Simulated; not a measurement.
**Rb3TlF5: a short molecular-dynamics run**

A trajectory of Rb3TlF5, a defect cell with 9 atoms that was not relaxed first: 20 steps of 1 fs under a Langevin thermostat and barostat at 300 K and 10 GPa.

All numbers below are computed with an electronic-structure code (DFT PBE, plane waves, PAW, scalar-relativistic, no spin polarisation).

**1. The structure to begin with**

The cell holds 9 atoms (F5Rb3Tl): a = 6.367 Å, b = 6.274 Å, c = 6.524 Å, α = 61.89°, β = 62.88°, γ = 92.03°.

As a file:

```xyz
9
Lattice="-0.1115 6.3656 0.0663 6.2731 -0.1115 -0.0326 3.1043 3.0792 -4.8419" Properties=species:S:1:pos:R:3 pbc="T T T"
Rb    6.2087    6.3035   -4.8194
F     6.0843    6.2577   -1.9721
Rb    3.1633    6.3827   -2.3948
Rb    6.1485    3.0048   -2.3725
F     1.8032    6.3036    0.0515
F     3.0666    4.8180   -4.7711
F     7.4948    2.9838   -4.8243
F     9.1830    7.3295   -4.8242
Tl    3.1826    3.0581   -4.7884
```

**2. Molecular dynamics**

Input file input.yaml:

```yaml
crystal:
  lattice:
    - [-0.111534, 6.365613, 0.066286]
    - [6.273099, -0.111534, -0.032571]
    - [3.1043, 3.079177, -4.841905]
  atoms:
    - { symbol: Rb, position: [0.515837, 0.504533, 0.999021] }
    - { symbol: F, position: [0.796949, 0.779714, 0.412961] }
    - { symbol: Rb, position: [0.763962, 0.268814, 0.503239] }
    - { symbol: Rb, position: [0.248803, 0.742878, 0.488398] }
    - { symbol: F, position: [0.99515, 0.304675, 0.000939] }
    - { symbol: F, position: [0.27848, 0.004315, 0.989156] }
    - { symbol: F, position: [0.001398, 0.704043, 0.991651] }
    - { symbol: F, position: [0.685317, 0.981619, 0.999132] }
    - { symbol: Tl, position: [0.002396, 0.018031, 0.988863] }
kpoints:
  mp_grid: { grid: [3, 3, 3] }
magnetization:
  spin_polarized: false
scf:
  occupations: { method: fermi_dirac, width: 0.05 }
hamiltonian:
  pseudopotentials: { kind: paw }
  xc: pbe
basis:
  ecutwfc: 420
md:
  timestep: 1.0
  n_steps: 20
  ensemble: npt_langevin
  temperature: 300.0
  initial_velocities: maxwell_boltzmann
  seed: 208018
  pressure: 10.0
```

Started as:

```bash
dft run input.yaml --threads 2 --pin off --max-ram 2560MiB --backend cpu --events-out ev --progress --plain --runs-dir out
```

Log, shortened:

```text
Warning: md: disabling space-group detection — thermal motion breaks the input geometry's symmetry, so no spatial operation reduces the k-mesh or symmetrises the density; time reversal is kept, so that k and −k are solved as one point where they differ and the mesh holds both, and exact [...]
Warning: RAYON_NUM_THREADS=2 ignored (pool sized by the plan → 2); use --threads N
[...]
Pseudopotentials: kind: paw
Pseudopotential: Rb, paw, valence charge 9, recommended cutoff 420 eV (normal), Rb.paw
Pseudopotential: F, paw, valence charge 7, recommended cutoff 420 eV (normal), F.paw
Pseudopotential: Tl, paw, valence charge 13, recommended cutoff 420 eV (normal), Tl.paw
Functional definition: PBE
[...]
Crystal: 9 atoms, lattice volume = 193.936 Å³
Basis set: ecut = 420 eV (smoothed over ±3.0 %; plane waves to 437.0 eV, density to 1747.9 eV), 4003 PW (Γ), exchange–correlation on 90×90×90 points (8 copies of the dense FFT grid, shifted against one another)
Bands: 47, of which v1, the nominal top of the filled ones, is band 38 counted from 1 (37 counted from 0)
Symmetry: 1 space group operations
k-points: 14 of 27 (time reversal used)
[...]
SCF iter   1: F=—  HF=-25288.195838 eV  |F-HF|=—  |Δ(HF+E_count)|=         —  Δρ=3.00e-3  dr2=3.27e-2  ethr=1.77e-3  ⟨swp⟩=9.1  Hψ=3272  notcnv=0  defer=6
[...]
md step     0: t =     0.00 fs  T =   266.7 K  F+E_penalty+E_count = -25288.18944953 eV  E_kin = 0.310224 eV  conserved = -25275.91088001 eV  P_inst = 20.2771 GPa  V = 193.9358 Å³  selection 1  (11 SCF iters)
[...]
md step     1: t =     1.00 fs  T =   270.9 K  F+E_penalty+E_count = -25288.21836089 eV  E_kin = 0.315118 eV  conserved = -25275.91115817 eV  P_inst = 20.1852 GPa  V = 194.0952 Å³  selection 1  (8 SCF iters)
[...]
SCF iter   1: F=—  HF=-25288.442410 eV  |F-HF|=—  |Δ(HF+E_count)|=         —  Δρ=1.09e-3  dr2=1.67e-3  ethr=2.40e-6  ⟨swp⟩=2.9  Hψ=3291  notcnv=0
[...]
```

**3. More of the same log**

Output, continued, shortened:

```text
SCF iter   2: F=—  HF=-25288.442044 eV  |F-HF|=—  |Δ(HF+E_count)|=   3.66e-4  Δρ=7.05e-4  dr2=8.03e-4  ethr=2.22e-6  ⟨swp⟩=2.0  Hψ=1144  notcnv=0
[...]
md step     2: t =     2.00 fs  T =   436.5 K  F+E_penalty+E_count = -25288.44173054 eV  E_kin = 0.507740 eV  conserved = -25275.91316640 eV  P_inst = 19.6502 GPa  V = 194.5724 Å³  selection 1  (9 SCF iters)
[...]
md step     6: t =     6.00 fs  T =  1626.6 K  F+E_penalty+E_count = -25290.34073931 eV  E_kin = 1.892239 eV  conserved = -25275.92229582 eV  P_inst = 14.7639 GPa  V = 198.6726 Å³  selection 1  (7 SCF iters)
[...]
md step    10: t =    10.00 fs  T =  2450.6 K  F+E_penalty+E_count = -25291.94931957 eV  E_kin = 2.850897 eV  conserved = -25275.92317665 eV  P_inst = 9.6865 GPa  V = 204.6644 Å³  selection 2  (11 SCF iters)
[...]
  atom   5  F     -2.81779012    -0.17521169    -0.07984561
  atom   6  F      0.55401254    -3.58170942     0.07330226
  atom   7  F      1.99229317     0.12300343     0.48757879
  atom   8  F     -0.51108073     2.62491559    -0.19246010
[...]
--- Stress (GPa, compression-positive) ---
        5.810133      -0.473556       0.339902
       -0.473556       5.647232      -0.245028
        0.339902      -0.245028       1.274837
  P = ⅓ Tr σ = 4.2441 GPa (42.441 kbar)
--- MD trajectory: 20 steps, t = 0.0 → 20.0 fs ---
  final state: T = 1666.6 K   F+E_penalty+E_count = -25291.93245476 eV   E_kin = 1.938798 eV
  conserved energy: peak-to-peak 1.263e-2 eV (1.403e-3 eV/atom) at the most on one of 2 selections of grids, which stood over 7.0 fs
  cell: V = 215.4053 Å³ at the end; means of 21 rows, the approach among them: V = 204.6480 Å³, P_inst = 11.2585 GPa
  mean static stress (GPa): xx 12.9410  yy 13.6117  zz 4.0231  yz -0.0074  xz -0.0732  xy -0.4780
  the result is of one more SCF, on plane waves selected at the last cell: its energy does not rank with the rows'
```

It took 2 min on 2 threads of Arm Neoverse V2, shared host; peak memory 0.57 GiB.

**4. Frames and traces**

The trajectory, every 2 steps (energies from step 0); msd is the mean square displacement from the start, the centre of mass held:

| time (fs) | T (K) | potential energy change (meV/atom) | conserved energy change (meV/atom) | volume (Å³/atom) | pressure (GPa) | msd F (Å²) | msd Rb (Å²) | msd Tl (Å²) |
| --- | --- | --- | --- | --- | --- | --- | --- | --- |
| 0.0 | 267 | 0.0 | 0.00 | 21.55 | 20.3 | 0.000 | 0.000 | 0.000 |
| 2.0 | 436 | -28.0 | -0.25 | 21.62 | 19.7 | 0.000 | 0.000 | 0.000 |
| 4.0 | 1015 | -123.1 | -0.87 | 21.81 | 17.5 | 0.001 | 0.000 | 0.000 |
| 6.0 | 1627 | -239.0 | -1.27 | 22.07 | 14.8 | 0.005 | 0.000 | 0.000 |
| 8.0 | 2146 | -342.4 | -1.43 | 22.40 | 12.0 | 0.012 | 0.001 | 0.000 |
| 10.0 | 2451 | -417.8 | -1.37 | 22.74 | 9.7 | 0.023 | 0.001 | 0.000 |
| 12.0 | 2566 | -462.8 | -1.26 | 23.08 | 7.9 | 0.040 | 0.001 | 0.000 |
| 14.0 | 2543 | -480.8 | -1.17 | 23.40 | 6.6 | 0.061 | 0.002 | 0.000 |
| 16.0 | 2309 | -475.4 | -1.03 | 23.67 | 5.7 | 0.086 | 0.002 | 0.000 |
| 18.0 | 2037 | -451.9 | -0.96 | 23.85 | 5.3 | 0.113 | 0.003 | 0.000 |
| 20.0 | 1667 | -415.9 | -0.84 | 23.93 | 5.2 | 0.141 | 0.003 | 0.001 |

time (fs), T (K) and a bar:
```
      0.0        267 
      1.0        271 
      2.0        436 ##
      3.0        686 #####
      4.0       1015 ##########
      5.0       1341 ##############
      6.0       1627 ##################
      7.0       1940 ######################
      8.0       2146 #########################
      9.0       2349 ###########################
     10.0       2451 ############################
     11.0       2558 ##############################
     12.0       2566 ##############################
     13.0       2566 ##############################
     14.0       2543 ##############################
     15.0       2492 #############################
     16.0       2309 ###########################
     17.0       2194 #########################
     18.0       2037 #######################
     19.0       1833 ####################
     20.0       1667 ##################
```

**5. Frames from the trajectory**

Positions (Å) and forces (eV/Å):

```xyz
9
Lattice="-0.112 6.373 0.066 6.280 -0.112 -0.033 3.108 3.083 -4.847" Properties=species:S:1:pos:R:3:forces:R:3 pbc="T T T" time_fs=2.0 T=436 dE=-0.2523
Rb    6.213    6.309   -4.825    0.100    0.053    0.267
F     6.083    6.268   -1.970   -0.104    0.043   -3.465
Rb    3.174    6.390   -2.399   -0.066   -0.200    0.207
Rb    6.152    3.003   -2.372    0.206    0.039   -0.111
F     1.817    6.301    0.037    7.806   -0.355   -0.448
F     3.072    4.832   -4.773   -0.535   12.247    0.234
F     7.504    2.992   -4.822   -4.585   -0.114    0.210
F     9.187    7.342   -4.826   -0.347   -3.834   -0.223
Tl    3.185    3.063   -4.794   -2.474   -7.880    3.329
9
Lattice="-0.112 6.403 0.067 6.310 -0.112 -0.033 3.123 3.097 -4.871" Properties=species:S:1:pos:R:3:forces:R:3 pbc="T T T" time_fs=5.0 T=1341 dE=-1.6314
Rb    6.239    6.337   -4.849    0.100    0.050    0.265
F     6.103    6.301   -1.985   -0.096    0.059   -3.065
Rb    3.200    6.421   -2.412   -0.056   -0.184    0.183
Rb    6.178    3.008   -2.378    0.191    0.052   -0.145
F     1.872    6.318    0.011    5.383   -0.290   -0.410
F     3.087    4.917   -4.789   -0.259    8.427    0.176
F     7.524    3.011   -4.834   -3.729   -0.064    0.212
F     9.219    7.366   -4.849   -0.337   -3.280   -0.232
Tl    3.198    3.077   -4.816   -1.197   -4.770    3.016
9
Lattice="-0.113 6.448 0.067 6.354 -0.113 -0.033 3.144 3.119 -4.905" Properties=species:S:1:pos:R:3:forces:R:3 pbc="T T T" time_fs=8.0 T=2146 dE=-3.0817
Rb    6.280    6.380   -4.882    0.098    0.046    0.266
F     6.135    6.349   -2.016   -0.071    0.081   -2.423
Rb    3.234    6.468   -2.430   -0.038   -0.156    0.146
Rb    6.218    3.019   -2.389    0.165    0.061   -0.182
F     1.954    6.349   -0.016    2.784   -0.197   -0.321
F     3.111    5.049   -4.816   -0.002    4.323    0.088
F     7.546    3.035   -4.852   -2.473   -0.015    0.199
F     9.272    7.394   -4.888   -0.318   -2.417   -0.241
Tl    3.218    3.096   -4.849   -0.145   -1.726    2.468
9
Lattice="-0.114 6.481 0.067 6.387 -0.114 -0.033 3.161 3.135 -4.930" Properties=species:S:1:pos:R:3:forces:R:3 pbc="T T T" time_fs=10.0 T=2451 dE=-3.7599
Rb    6.311    6.411   -4.906    0.098    0.045    0.273
F     6.159    6.384   -2.043   -0.055    0.096   -1.996
Rb    3.256    6.501   -2.443   -0.021   -0.133    0.117
Rb    6.248    3.028   -2.399    0.145    0.065   -0.205
F     2.015    6.374   -0.036    1.390   -0.153   -0.252
F     3.128    5.151   -4.835    0.108    2.222    0.044
F     7.560    3.052   -4.869   -1.629    0.009    0.201
F     9.312    7.412   -4.919   -0.309   -1.743   -0.235
Tl    3.232    3.110   -4.873    0.273   -0.407    2.054
9
Lattice="-0.114 6.513 0.068 6.418 -0.114 -0.033 3.176 3.151 -4.954" Properties=species:S:1:pos:R:3:forces:R:3 pbc="T T T" time_fs=12.0 T=2566 dE=-4.1649
Rb    6.340    6.442   -4.930    0.099    0.047    0.286
F     6.183    6.416   -2.072   -0.044    0.109   -1.617
Rb    3.278    6.535   -2.457   -0.001   -0.109    0.092
Rb    6.278    3.036   -2.408    0.124    0.067   -0.226
F     2.077    6.398   -0.058    0.257   -0.130   -0.178
F     3.145    5.256   -4.853    0.188    0.657    0.021
F     7.571    3.067   -4.885   -0.820    0.027    0.220
F     9.349    7.424   -4.950   -0.309   -0.984   -0.217
Tl    3.246    3.123   -4.895    0.505    0.317    1.620
9
Lattice="-0.115 6.557 0.068 6.462 -0.115 -0.034 3.198 3.172 -4.987" Properties=species:S:1:pos:R:3:forces:R:3 pbc="T T T" time_fs=15.0 T=2492 dE=-4.3268
Rb    6.377    6.483   -4.961    0.103    0.051    0.310
F     6.219    6.461   -2.120   -0.040    0.124   -1.169
Rb    3.309    6.581   -2.478    0.032   -0.074    0.070
Rb    6.318    3.048   -2.418    0.098    0.064   -0.264
F     2.168    6.431   -0.092   -1.098   -0.121   -0.086
F     3.167    5.409   -4.877    0.298   -1.108    0.020
F     7.581    3.088   -4.905    0.349    0.050    0.286
F     9.398    7.434   -4.994   -0.334    0.294   -0.183
Tl    3.265    3.141   -4.925    0.592    0.719    1.015
9
Lattice="-0.115 6.585 0.069 6.489 -0.115 -0.034 3.211 3.185 -5.009" Properties=species:S:1:pos:R:3:forces:R:3 pbc="T T T" time_fs=18.0 T=2037 dE=-4.0669
Rb    6.398    6.509   -4.981    0.105    0.057    0.323
F     6.236    6.489   -2.166   -0.040    0.136   -0.847
Rb    3.331    6.610   -2.492    0.068   -0.035    0.068
Rb    6.342    3.054   -2.422    0.079    0.060   -0.319
F     2.247    6.445   -0.125   -2.182   -0.145   -0.058
F     3.180    5.542   -4.889    0.435   -2.608    0.044
F     7.577    3.103   -4.908    1.383    0.087    0.393
F     9.425    7.430   -5.027   -0.415    1.661   -0.173
Tl    3.276    3.152   -4.943    0.567    0.787    0.570
9
Lattice="-0.116 6.592 0.069 6.497 -0.116 -0.034 3.215 3.189 -5.014" Properties=species:S:1:pos:R:3:forces:R:3 pbc="T T T" time_fs=20.0 T=1667 dE=-3.7430
Rb    6.403    6.517   -4.986    0.105    0.061    0.320
F     6.240    6.497   -2.196   -0.041    0.142   -0.678
Rb    3.340    6.618   -2.498    0.094   -0.007    0.076
Rb    6.348    3.053   -2.420    0.069    0.055   -0.371
F     2.289    6.444   -0.147   -2.818   -0.175   -0.080
F     3.185    5.613   -4.891    0.554   -3.582    0.073
F     7.566    3.106   -4.903    1.992    0.123    0.488
F     9.427    7.418   -5.041   -0.511    2.625   -0.192
Tl    3.278    3.155   -4.946    0.556    0.758    0.364
```

**6. Outcome**

| quantity | value |
| --- | --- |
| length | 20 steps of 1 fs |
| temperature, first and last step | 267 and 1667 K |
| temperature, second half | mean 2292 K, from 1667 to 2566 K |
| potential energy, second half | -455 meV/atom from the start |
| largest change of the conserved energy | 1.43 meV/atom |
| volume, first and last step | 21.55 and 23.93 Å³/atom |
| mean square displacement, second half | F 0.077, Rb 0.002, Tl 0.000 Å² |

In words: Against a set 300 K the second half averages 2292 K, going from 2451 to 1667 K over that half. The conserved energy strays from its start by at most 1.43 meV/atom, 0.6 % of the mean kinetic energy, so a step of 1 fs is short enough over this time. The volume changes by +11.1 % from first to last step, and is still moving at the end, so it is no equilibrium value. A run of 20 fs with 9 atoms shows the motion but fixes no equilibrium value.
